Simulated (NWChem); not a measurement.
System: C$_{3}$H$_{6}$O$_{2}$; SMILES OC1COC1

```xyz
11

O     -0.0504    -1.7581    -0.2713
C      0.0196    -0.5441     0.4301
C     -1.0343     0.4882    -0.0022
O     -0.0321     1.5138    -0.1610
C      1.0252     0.5424    -0.0338
H      0.5841    -2.3763     0.1331
H      0.0416    -0.6954     1.5344
H     -1.5137     0.1938    -0.9660
H     -1.8227     0.7703     0.7294
H      1.4902     0.2750    -1.0131
H      1.8177     0.8684     0.6765
```
Atoms are numbered in this order, from 1.

Program: NWChem. Medium grid unless said otherwise, to which SCAN and Minnesota functionals are sensitive. Coordinates come from a PBE-D3(BJ)/def2-SVP optimisation.

For level r2SCAN/def2-SVP:

highest occupied level (eV): -5.81
orbital gap (eV): 6.85

Problem. How do the values read with level LC-wPBE (HJS exchange hole, range parameter 0.4 per bohr)/def2-SVP instead?

Solution. highest occupied level (eV): -9.89
orbital gap (eV): 13.54
